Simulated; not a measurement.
# 8 HCl in a periodic box: molecular dynamics

Aim: see how the packed molecules move, order and perhaps react. The start is relaxed first. Runs: 290 steps of 0.5 fs under a Langevin thermostat at 500 K; 400 steps of 0.5 fs under a Langevin thermostat at 500 K. The molecules were packed at random to 1.187 g/cm³.

Program: an electronic-structure code. Level of theory: DFT PBE+D3(BJ), plane waves, PAW, scalar-relativistic, no spin polarisation. These are calculated values, not measurements.

## (1) The structure to begin with

The cell holds 16 atoms (Cl8H8): a = 7.417 Å, b = 7.417 Å, c = 7.417 Å, α = 90.00°, β = 90.00°, γ = 90.00°.

Coordinates:

```xyz
16
Lattice="7.4169 0.0000 0.0000 0.0000 7.4169 0.0000 0.0000 0.0000 7.4169" Properties=species:S:1:pos:R:3 pbc="T T T"
Cl    1.3522    2.3869    4.1679
H     1.4098    2.3600    2.8895
Cl    3.2754    0.0659    5.7853
H     4.0960    1.0477    5.8179
Cl    7.8043    5.3862    3.8024
H     6.7311    5.1843    4.4700
Cl    7.1734    3.1576    7.5153
H     6.7936    3.0397    6.2986
Cl    4.7091    1.5028    2.4569
H     3.5030    1.3816    2.8681
Cl    2.6052    4.6367    1.2496
H     3.1491    5.7014    1.7068
Cl    0.0898    6.8660    0.8205
H     0.5114    7.0348   -0.3762
Cl    3.4226    4.8205    4.2628
H     3.9119    4.2062    5.2736
```

## (2) Preparing the start

File input.yaml:

```yaml
accuracy: low
crystal:
  lattice:
    - [7.41686, 0.0, 0.0]
    - [0.0, 7.41686, 0.0]
    - [0.0, 0.0, 7.41686]
  atoms:
    - { symbol: Cl, position: [0.1823121, 0.3218158, 0.5619547] }
    - { symbol: H, position: [0.1900852, 0.3181939, 0.389591] }
    - { symbol: Cl, position: [0.4416092, 0.0088914, 0.7800227] }
    - { symbol: H, position: [0.5522486, 0.1412636, 0.7844142] }
    - { symbol: Cl, position: [1.0522429, 0.7262106, 0.5126662] }
    - { symbol: H, position: [0.9075381, 0.6989855, 0.6026776] }
    - { symbol: Cl, position: [0.9671778, 0.4257343, 1.01327] }
    - { symbol: H, position: [0.9159715, 0.4098349, 0.8492338] }
    - { symbol: Cl, position: [0.6349183, 0.2026189, 0.3312597] }
    - { symbol: H, position: [0.4723062, 0.1862744, 0.3866938] }
    - { symbol: Cl, position: [0.3512562, 0.625161, 0.1684804] }
    - { symbol: H, position: [0.4245909, 0.7687057, 0.2301223] }
    - { symbol: Cl, position: [0.0121098, 0.9257252, 0.1106308] }
    - { symbol: H, position: [0.0689573, 0.9484883, -0.0507166] }
    - { symbol: Cl, position: [0.4614671, 0.6499404, 0.5747492] }
    - { symbol: H, position: [0.5274282, 0.5671158, 0.7110282] }
basis:
  ecutwfc: 420.0
kpoints:
  mp_grid: { grid: [1, 1, 1] }
hamiltonian:
  xc: pbe
  dispersion: d3bj
scf:
  occupations: { method: fermi_dirac, width: 0.05 }
  lower_state_search: "off"
relax:
  f_tol: 0.3
  max_steps: 15
  adjacent_minimum: "off"
```

Command:

```console
$ dft run input.yaml --threads 1 --pin off --max-ram 3072MiB --backend cpu --events-out ev --progress --plain --runs-dir out
```

The program printed, shortened:

```text
Warning: RAYON_NUM_THREADS=1 ignored (pool sized by the plan → 1); use --threads N
[...]
Pseudopotentials: kind: paw
Pseudopotential: Cl, paw, valence charge 7, recommended cutoff 420 eV (normal), Cl.paw
Pseudopotential: H, paw, valence charge 1, recommended cutoff 420 eV (normal), H.paw
Functional definition: PBE
[...]
Crystal: 16 atoms, lattice volume = 408.000 Å³
Basis set: ecut = 420 eV, 8025 PW (Γ), exchange–correlation on 100×100×100 points (8 copies of the dense FFT grid, shifted against one another)
Bands: 48, of which v1, the nominal top of the filled ones, is band 32 counted from 1 (31 counted from 0)
Symmetry: 1 space group operations
Space group: P1 (ITA 1), of the structure as read, at distance tolerance 7.4e-5 Å
k-points: 1
[...]
SCF iter   1: F=—  HF=-8769.877969 eV  |F-HF|=—  |Δ(HF+E_count)|=         —  Δρ=1.69e-3  dr2=1.32e-2  ethr=1.77e-3  ⟨swp⟩=6.0  Hψ=216  notcnv=0  defer=4
[...]
relax step   1: F+E_penalty+E_count = -8769.87607759 eV  Δ(F+E_penalty+E_count) = +0.000e0 eV  max|allowed force component| = 7.540e-1 eV/Å  Δτ_max = 0.0000 Å  (6 SCF iters, dr2 threshold 1.00e-4 eV, accepted)
[...]
relax step   3: F+E_penalty+E_count = -8770.62222942 eV  Δ(F+E_penalty+E_count) = -2.989e-1 eV  max|allowed force component| = 6.317e-1 eV/Å  Δτ_max = 0.2000 Å  (8 SCF iters, accepted)
[...]
relax step   4: F+E_penalty+E_count = -8770.83106310 eV  Δ(F+E_penalty+E_count) = -2.088e-1 eV  max|allowed force component| = 1.090e0 eV/Å  Δτ_max = 0.1945 Å  (5 SCF iters, dr2 threshold 1.00e-4 eV, accepted)
```

## (3) The log goes on: start relaxed

The log, continued:

```text
preconditioner: auto → Resta (q_TF=auto, 2.004 Å⁻¹)  ε∞=2.3  [insulator: Δε(μ)=4.853 eV  Ē_g=12.765 eV  σ=0.050 eV  W_gap=1.00  n_scr=56 (ndim 8)  ℏωp=14.7 eV  f_vac=0.208  D(μ)=0.00/eV (n_scr^D=0)  ε∞_Penn≈2.3]
relax step   5: F+E_penalty+E_count = -8771.07122202 eV  Δ(F+E_penalty+E_count) = -2.402e-1 eV  max|allowed force component| = 7.986e-1 eV/Å  Δτ_max = 0.1987 Å  (5 SCF iters, dr2 threshold 1.00e-4 eV, accepted)
preconditioner: auto → Resta (q_TF=auto, 2.004 Å⁻¹)  ε∞=2.3  [insulator: Δε(μ)=4.964 eV  Ē_g=12.825 eV  σ=0.050 eV  W_gap=1.00  n_scr=56 (ndim 8)  ℏωp=14.7 eV  f_vac=0.208  D(μ)=0.00/eV (n_scr^D=0)  ε∞_Penn≈2.3]
relax step   6: F+E_penalty+E_count = -8771.22657759 eV  Δ(F+E_penalty+E_count) = -1.554e-1 eV  max|allowed force component| = 6.607e-1 eV/Å  Δτ_max = 0.1908 Å  (5 SCF iters, dr2 threshold 1.00e-4 eV, accepted)
preconditioner: auto → Resta (q_TF=auto, 2.004 Å⁻¹)  ε∞=2.3  [insulator: Δε(μ)=5.067 eV  Ē_g=12.834 eV  σ=0.050 eV  W_gap=1.00  n_scr=56 (ndim 8)  ℏωp=14.7 eV  f_vac=0.212  D(μ)=0.00/eV (n_scr^D=0)  ε∞_Penn≈2.3]
relax step   7: F+E_penalty+E_count = -8771.31110024 eV  Δ(F+E_penalty+E_count) = -8.452e-2 eV  max|allowed force component| = 3.882e-1 eV/Å  Δτ_max = 0.2000 Å  (5 SCF iters, dr2 threshold 1.00e-4 eV, accepted)
preconditioner: auto → Resta (q_TF=auto, 2.004 Å⁻¹)  ε∞=2.3  [insulator: Δε(μ)=5.142 eV  Ē_g=12.794 eV  σ=0.050 eV  W_gap=1.00  n_scr=56 (ndim 8)  ℏωp=14.7 eV  f_vac=0.213  D(μ)=0.00/eV (n_scr^D=0)  ε∞_Penn≈2.3]
relax step   8: F+E_penalty+E_count = -8771.35222525 eV  Δ(F+E_penalty+E_count) = -4.113e-2 eV  max|allowed force component| = 8.591e-1 eV/Å  Δτ_max = 0.1952 Å  (7 SCF iters, accepted)
preconditioner: auto → Resta (q_TF=auto, 2.004 Å⁻¹)  ε∞=2.3  [insulator: Δε(μ)=5.274 eV  Ē_g=12.840 eV  σ=0.050 eV  W_gap=1.00  n_scr=56 (ndim 8)  ℏωp=14.7 eV  f_vac=0.218  D(μ)=0.00/eV (n_scr^D=0)  ε∞_Penn≈2.3]
relax step   9: F+E_penalty+E_count = -8771.40947048 eV  Δ(F+E_penalty+E_count) = -5.725e-2 eV  max|allowed force component| = 5.391e-1 eV/Å  Δτ_max = 0.2000 Å  (5 SCF iters, dr2 threshold 1.00e-4 eV, accepted)
preconditioner: auto → Resta (q_TF=auto, 2.004 Å⁻¹)  ε∞=2.3  [insulator: Δε(μ)=5.376 eV  Ē_g=12.840 eV  σ=0.050 eV  W_gap=1.00  n_scr=56 (ndim 8)  ℏωp=14.7 eV  f_vac=0.220  D(μ)=0.00/eV (n_scr^D=0)  ε∞_Penn≈2.3]
relax step  10: F+E_penalty+E_count = -8771.45588585 eV  Δ(F+E_penalty+E_count) = -4.642e-2 eV  max|allowed force component| = 4.433e-1 eV/Å  Δτ_max = 0.1932 Å  (5 SCF iters, dr2 threshold 1.00e-4 eV, accepted)
preconditioner: auto → Resta (q_TF=auto, 2.004 Å⁻¹)  ε∞=2.3  [insulator: Δε(μ)=5.471 eV  Ē_g=12.852 eV  σ=0.050 eV  W_gap=1.00  n_scr=56 (ndim 8)  ℏωp=14.7 eV  f_vac=0.224  D(μ)=0.00/eV (n_scr^D=0)  ε∞_Penn≈2.3]
relax step  11: F+E_penalty+E_count = -8771.51124389 eV  Δ(F+E_penalty+E_count) = -5.536e-2 eV  max|allowed force component| = 4.035e-1 eV/Å  Δτ_max = 0.2000 Å  (7 SCF iters, accepted)
preconditioner: auto → Resta (q_TF=auto, 2.004 Å⁻¹)  ε∞=2.3  [insulator: Δε(μ)=5.523 eV  Ē_g=12.848 eV  σ=0.050 eV  W_gap=1.00  n_scr=56 (ndim 8)  ℏωp=14.7 eV  f_vac=0.226  D(μ)=0.00/eV (n_scr^D=0)  ε∞_Penn≈2.3]
relax step  12: F+E_penalty+E_count = -8771.56002600 eV  Δ(F+E_penalty+E_count) = -4.878e-2 eV  max|allowed force component| = 3.739e-1 eV/Å  Δτ_max = 0.1938 Å  (5 SCF iters, dr2 threshold 1.00e-4 eV, accepted)
preconditioner: auto → Resta (q_TF=auto, 2.004 Å⁻¹)  ε∞=2.3  [insulator: Δε(μ)=5.566 eV  Ē_g=12.861 eV  σ=0.050 eV  W_gap=1.00  n_scr=56 (ndim 8)  ℏωp=14.7 eV  f_vac=0.233  D(μ)=0.00/eV (n_scr^D=0)  ε∞_Penn≈2.3]
relax step  13: F+E_penalty+E_count = -8771.62288958 eV  Δ(F+E_penalty+E_count) = -6.286e-2 eV  max|allowed force component| = 2.112e-1 eV/Å  Δτ_max = 0.2000 Å  (5 SCF iters, dr2 threshold 1.00e-4 eV, accepted)
preconditioner: auto → Resta (q_TF=auto, 2.004 Å⁻¹)  ε∞=2.3  [insulator: Δε(μ)=5.547 eV  Ē_g=12.876 eV  σ=0.050 eV  W_gap=1.00  n_scr=56 (ndim 8)  ℏωp=14.7 eV  f_vac=0.231  D(μ)=0.00/eV (n_scr^D=0)  ε∞_Penn≈2.3]
relax step  14: F+E_penalty+E_count = -8771.62289184 eV  Δ(F+E_penalty+E_count) = -2.259e-6 eV  max|allowed force component| = 2.117e-1 eV/Å  Δτ_max = 0.0000 Å  (4 SCF iters, accepted)
[...]
SCF converged after 4 iterations
Free energy (F): -8771.622892 eV
Harris-Foulkes:  -8771.622892 eV  (|F-HF|=2.75e-9)
Internal energy: -8771.622892 eV  (E = F + TS)
E sigma→0 (E₀):  -8771.622892 eV
Fermi energy:    -0.322207 eV
--- Per-component energies (eV) ---
  E_band       = -499.137652
  E_kinetic    = 1383.457874
  E_local      = -3081.062845  (includes V_loc(G=0)·N_el)
  E_nonlocal   = 241.308819
  E_hartree    = 997.098708
  E_xc         = -920.210640
  E_vxc        = -1057.058504  (∫ρ·V_xc dr)
  E_paw        = -5278.456072  (= ΣΔE_a)
  E_vpaw       = 20.027514  (= ΣTr[D̂ρ^β])
  E_aug_tail   = -0.007936  (compensation charges beyond the density's cutoff)
  E_ewald      = -2112.775614
  E_disp       = -0.975186  (pairwise vdW)
  E_smearing   = -0.000000  (= −TS)
  E_closure    = 0.000000  (closes the sum)
  Σ components = -8771.622892   (vs F -8771.622892, Δ=0.00e0)
--- Forces (eV/Å), atoms counted from 1 ---
  atom   1  Cl     0.00728394     0.01377740    -0.00875664
  atom   2  H      0.02192129     0.01385043    -0.01489011
  atom   3  Cl     0.10392678     0.20305514     0.20853013
  atom   4  H     -0.11501591    -0.21173238    -0.16811306
  atom   5  Cl     0.00943216    -0.00305523     0.02565260
  atom   6  H     -0.00979317    -0.00487779     0.01490975
  atom   7  Cl     0.03124840     0.00572895    -0.03637027
  atom   8  H     -0.00678155    -0.00108324     0.02725757
  atom   9  Cl    -0.02660917     0.00138726     0.00956272
  atom  10  H      0.02243285    -0.00695310    -0.02028016
  atom  11  Cl    -0.09120203     0.14277981     0.01582469
  atom  12  H      0.02514778    -0.13872268    -0.00490753
  atom  13  Cl     0.02249116    -0.01996219    -0.12878054
  atom  14  H     -0.04065709     0.00344587     0.11116169
  atom  15  Cl     0.05656372    -0.02794919     0.14394273
  atom  16  H     -0.01039530     0.03030702    -0.17474328
  max |Σ_I F_I| component: 6.14e-6 eV/Å
--- Relaxed structure (14 steps of the walk, 14 accepted, 0 SCFs on fresh bases) ---
  F+E_penalty+E_count = -8771.62289184 eV   max|allowed force component| = 2.117e-1 eV/Å
  atoms:
    - { symbol: Cl, position: [0.17666941718644, 0.294697264229891, 0.5057203411327366] }
    - { symbol: H, position: [0.20263829689898347, 0.432165363305639, 0.3985722227085893] }
    - { symbol: Cl, position: [0.48258840930761093, -0.007827950006446522, 0.8210017044926516] }
    - { symbol: H, position: [0.5258499598296256, 0.09631591561999185, 0.9565870417224543] }
    - { symbol: Cl, position: [1.0247165517021943, 0.8134596573832272, 0.6345445510382647] }
    - { symbol: H, position: [0.8566402331357325, 0.767428079928789, 0.6058149744351048] }
    - { symbol: Cl, position: [0.8558617280020924, 0.40509809635075733, 0.9244467897029774] }
    - { symbol: H, position: [0.9658323156261588, 0.3949258976825368, 0.7882975042577208] }
    - { symbol: Cl, position: [0.6117836477012862, 0.15500280049435802, 0.285889546637329] }
    - { symbol: H, position: [0.4658406156273643, 0.19424121671158232, 0.375373637536303] }
    - { symbol: Cl, position: [0.34739160395593477, 0.5878452787781117, 0.15585146074684897] }
    - { symbol: H, position: [0.25820435827714305, 0.7412746381074071, 0.14669535038681725] }
    - { symbol: Cl, position: [0.06977208580228327, 0.9787237184489738, 0.11229558418192902] }
    - { symbol: H, position: [0.06375163006448503, 0.9423998263462229, -0.05978435491646171] }
    - { symbol: Cl, position: [0.6007684921340087, 0.5973525991934417, 0.5744333531070999] }
    - { symbol: H, position: [0.6539100547486567, 0.531857297425517, 0.7303382928296364] }
```

It took 28 s on 1 thread of Intel Xeon Platinum 8488C (Sapphire Rapids), shared host; peak memory 0.44 GiB.

Step by step:

| step | energy from step 1 (eV/cell) | largest force component (eV/Å) |
| --- | --- | --- |
| 1 | 0.0000 | 0.7540 |
| 2 | -0.4473 | 0.5274 |
| 3 | -0.7462 | 0.6317 |
| 4 | -0.9550 | 1.0898 |
| 5 | -1.1951 | 0.7986 |
| 6 | -1.3505 | 0.6607 |
| 7 | -1.4350 | 0.3882 |
| 8 | -1.4761 | 0.8591 |
| 9 | -1.5334 | 0.5391 |
| 10 | -1.5798 | 0.4433 |
| 11 | -1.6352 | 0.4035 |
| 12 | -1.6839 | 0.3739 |
| 13 | -1.7468 | 0.2112 |
| 14 | -1.7468 | 0.2117 |

Step 1 is the start. Step 14 solves the same geometry again.

The atom that moved most is H12, by 1.40 Å.

## (4) Run 1

290 steps of 0.5 fs under a Langevin thermostat at 500 K, from the relaxed start.

File input.yaml:

```yaml
accuracy: low
crystal:
  lattice:
    - [7.41686, 0.0, 0.0]
    - [0.0, 7.41686, 0.0]
    - [0.0, 0.0, 7.41686]
  atoms:
    - { symbol: Cl, position: [0.17666942, 0.29469726, 0.50572034] }
    - { symbol: H, position: [0.2026383, 0.43216536, 0.39857222] }
    - { symbol: Cl, position: [0.48258841, -0.00782795, 0.8210017] }
    - { symbol: H, position: [0.52584996, 0.09631592, 0.95658704] }
    - { symbol: Cl, position: [1.02471655, 0.81345966, 0.63454455] }
    - { symbol: H, position: [0.85664023, 0.76742808, 0.60581497] }
    - { symbol: Cl, position: [0.85586173, 0.4050981, 0.92444679] }
    - { symbol: H, position: [0.96583232, 0.3949259, 0.7882975] }
    - { symbol: Cl, position: [0.61178365, 0.1550028, 0.28588955] }
    - { symbol: H, position: [0.46584062, 0.19424122, 0.37537364] }
    - { symbol: Cl, position: [0.3473916, 0.58784528, 0.15585146] }
    - { symbol: H, position: [0.25820436, 0.74127464, 0.14669535] }
    - { symbol: Cl, position: [0.06977209, 0.97872372, 0.11229558] }
    - { symbol: H, position: [0.06375163, 0.94239983, -0.05978435] }
    - { symbol: Cl, position: [0.60076849, 0.5973526, 0.57443335] }
    - { symbol: H, position: [0.65391005, 0.5318573, 0.73033829] }
basis:
  ecutwfc: 420.0
kpoints:
  mp_grid: { grid: [1, 1, 1] }
hamiltonian:
  xc: pbe
  dispersion: d3bj
scf:
  occupations: { method: fermi_dirac, width: 0.05 }
  lower_state_search: "off"
md:
  timestep: 0.5
  n_steps: 290
  ensemble: nvt_langevin
  temperature: 500.0
  initial_velocities: maxwell_boltzmann
  seed: 5574
  friction: 0.02
```

Command:

```console
$ dft run input.yaml --threads 1 --pin off --max-ram 3072MiB --backend cpu --events-out ev --progress --plain --runs-dir out
```

The program printed, shortened:

```text
Warning: md: disabling space-group detection — thermal motion breaks the input geometry's symmetry, so no spatial operation reduces the k-mesh or symmetrises the density; time reversal is kept, so that k and −k are solved as one point where they differ and the mesh holds both, and exact [...]
Warning: RAYON_NUM_THREADS=1 ignored (pool sized by the plan → 1); use --threads N
[...]
[... 4 set-up lines as earlier in the session ...]
[...]
Crystal: 16 atoms, lattice volume = 408.000 Å³
Basis set: ecut = 420 eV, 8025 PW (Γ), exchange–correlation on 100×100×100 points (8 copies of the dense FFT grid, shifted against one another)
Bands: 48, of which v1, the nominal top of the filled ones, is band 32 counted from 1 (31 counted from 0)
[... 1 set-up line as earlier in the session ...]
k-points: 1
[...]
SCF iter   1: F=—  HF=-8771.624362 eV  |F-HF|=—  |Δ(HF+E_count)|=         —  Δρ=1.33e-3  dr2=5.63e-3  ethr=1.77e-3  ⟨swp⟩=6.0  Hψ=216  notcnv=0  defer=6
[...]
md step     0: t =     0.00 fs  T =   468.7 K  F+E_penalty+E_count = -8771.62289183 eV  E_kin = 0.969450 eV  (7 SCF iters)
[...]
md step     3: t =     1.50 fs  T =   427.8 K  F+E_penalty+E_count = -8771.57252246 eV  E_kin = 0.884859 eV  (6 SCF iters)
[...]
md step     6: t =     3.00 fs  T =   348.6 K  F+E_penalty+E_count = -8771.52484469 eV  E_kin = 0.720942 eV  (4 SCF iters)
[...]
md step     9: t =     4.50 fs  T =   352.6 K  F+E_penalty+E_count = -8771.56950623 eV  E_kin = 0.729211 eV  (5 SCF iters)
[...]
md step    12: t =     6.00 fs  T =   333.7 K  F+E_penalty+E_count = -8771.57821925 eV  E_kin = 0.690136 eV  (5 SCF iters)
md step    13: t =     6.50 fs  T =   332.2 K  F+E_penalty+E_count = -8771.55494535 eV  E_kin = 0.687039 eV  (4 SCF iters)
```

## (5) The output, continued: dynamics from the start

The log, continued, shortened:

```text
md step    14: t =     7.00 fs  T =   328.2 K  F+E_penalty+E_count = -8771.51647909 eV  E_kin = 0.678773 eV  (5 SCF iters)
[...]
md step    29: t =    14.50 fs  T =   273.8 K  F+E_penalty+E_count = -8771.37457524 eV  E_kin = 0.566289 eV  (4 SCF iters)
[...]
md step    44: t =    22.00 fs  T =   265.2 K  F+E_penalty+E_count = -8771.25797845 eV  E_kin = 0.548513 eV  (5 SCF iters)
[...]
md step    59: t =    29.50 fs  T =   346.9 K  F+E_penalty+E_count = -8771.28258321 eV  E_kin = 0.717499 eV  (5 SCF iters)
[...]
md step    74: t =    37.00 fs  T =   359.7 K  F+E_penalty+E_count = -8771.27637742 eV  E_kin = 0.744005 eV  (5 SCF iters)
md step   289: t =   144.50 fs  T =   615.9 K  F+E_penalty+E_count = -8770.77845591 eV  E_kin = 1.273687 eV  (5 SCF iters)
[...]
md step   290: t =   145.00 fs  T =   595.2 K  F+E_penalty+E_count = -8770.75706782 eV  E_kin = 1.230920 eV  (6 SCF iters)
SCF converged after 6 iterations
Free energy (F): -8770.757068 eV
[...]
E sigma→0 (E₀):  -8770.757068 eV
Fermi energy:    -0.242630 eV
[...]
--- Forces (eV/Å), atoms counted from 1 ---
  atom   1  Cl    -0.38956238     0.49014768    -0.00214385
  atom   2  H      0.34929738    -0.43721228     0.22797764
  atom   3  Cl    -0.01494460     0.46038889     0.04695229
  atom   4  H      0.09976958    -0.14739011     0.19871195
  atom   5  Cl    -0.39880734     0.34343139    -0.51085941
  atom   6  H      0.26682486    -0.27138877     0.36999964
  atom   7  Cl    -0.86610106    -0.65945702     0.06218407
  atom   8  H      1.06181138     0.47482611     0.22807202
[...]
--- MD trajectory: 290 steps, t = 0.0 → 145.0 fs ---
  final state: T = 595.2 K   F+E_penalty+E_count = -8770.75706782 eV   E_kin = 1.230920 eV
```

Run time: 7.6 min. Hardware: 1 thread of Intel Xeon Platinum 8488C (Sapphire Rapids), shared host; peak memory 0.44 GiB.

## (6) Frames and traces

The trajectory, every 15 steps (energies from step 0); msd is the mean square displacement from the start, the centre of mass held:

| time (fs) | T (K) | potential energy change (meV/atom) | msd H (Å²) | msd Cl (Å²) |
| --- | --- | --- | --- | --- |
| 0.0 | 469 | 0.0 | 0.000 | 0.000 |
| 7.5 | 325 | 9.8 | 0.026 | 0.002 |
| 15.0 | 268 | 17.3 | 0.058 | 0.006 |
| 22.5 | 293 | 21.3 | 0.105 | 0.012 |
| 30.0 | 367 | 19.5 | 0.158 | 0.019 |
| 37.5 | 345 | 23.4 | 0.220 | 0.029 |
| 45.0 | 352 | 28.8 | 0.292 | 0.041 |
| 52.5 | 419 | 31.8 | 0.389 | 0.055 |
| 60.0 | 358 | 25.7 | 0.452 | 0.069 |
| 67.5 | 346 | 29.4 | 0.456 | 0.079 |
| 75.0 | 343 | 41.4 | 0.516 | 0.089 |
| 82.5 | 393 | 44.1 | 0.625 | 0.098 |
| 90.0 | 433 | 36.9 | 0.694 | 0.111 |
| 97.5 | 435 | 39.6 | 0.831 | 0.124 |
| 105.0 | 368 | 47.6 | 0.936 | 0.136 |
| 112.5 | 521 | 48.2 | 1.093 | 0.151 |
| 120.0 | 644 | 47.7 | 1.301 | 0.166 |
| 127.5 | 614 | 57.3 | 1.499 | 0.174 |
| 135.0 | 489 | 74.9 | 1.731 | 0.179 |
| 142.5 | 518 | 63.4 | 1.958 | 0.188 |
| 145.0 | 595 | 54.1 | 2.048 | 0.190 |

time (fs), T (K) and a bar:
```
      0.0        469 ###############
      6.5        332 #####
     12.5        308 ###
     19.0        317 ####
     25.0        355 #######
     31.5        367 ########
     38.0        328 #####
     44.0        335 #####
     50.5        450 #############
     56.5        365 #######
     63.0        259 
     69.5        320 ####
     75.5        332 #####
     82.0        364 #######
     88.5        331 #####
     94.5        444 #############
    101.0        428 ############
    107.0        514 ##################
    113.5        526 ###################
    120.0        644 ###########################
    126.0        608 ########################
    132.5        687 ##############################
    138.5        679 #############################
    145.0        595 ########################
```

Pair distribution over the second half of the run:

| r (Å) | g Cl–Cl | g Cl–H | g H–H |
| --- | --- | --- | --- |
| 0.68 | 0.00 | 0.00 | 0.00 |
| 0.84 | 0.00 | 0.00 | 0.00 |
| 1.00 | 0.00 | 0.00 | 0.00 |
| 1.16 | 0.00 | 2.79 | 0.00 |
| 1.32 | 0.00 | 11.44 | 0.00 |
| 1.48 | 0.00 | 0.78 | 0.00 |
| 1.64 | 0.00 | 0.00 | 0.00 |
| 1.80 | 0.00 | 0.00 | 0.00 |
| 1.96 | 0.00 | 0.00 | 0.00 |
| 2.12 | 0.00 | 0.10 | 0.00 |
| 2.28 | 0.00 | 0.45 | 0.00 |
| 2.44 | 0.00 | 0.43 | 0.17 |
| 2.60 | 0.00 | 1.16 | 1.21 |
| 2.76 | 0.00 | 0.69 | 1.25 |
| 2.92 | 0.00 | 0.82 | 1.61 |
| 3.08 | 0.00 | 0.96 | 1.33 |
| 3.24 | 0.44 | 1.02 | 1.46 |
| 3.40 | 1.61 | 1.02 | 0.91 |
| 3.56 | 1.68 | 0.93 | 1.02 |

First peaks of g(r) (not always the tallest), and, where a minimum follows, the mean number of second-named atoms round a first-named one up to the next minimum:

| pair | peak (Å) | height | minimum (Å) | neighbours |
| --- | --- | --- | --- | --- |
| Cl–H | 1.32 | 11.4 | 1.64 | 1.0 |
| H–H | 2.92 | 1.6 | - | - |

(Continued in part 2 of 2.)
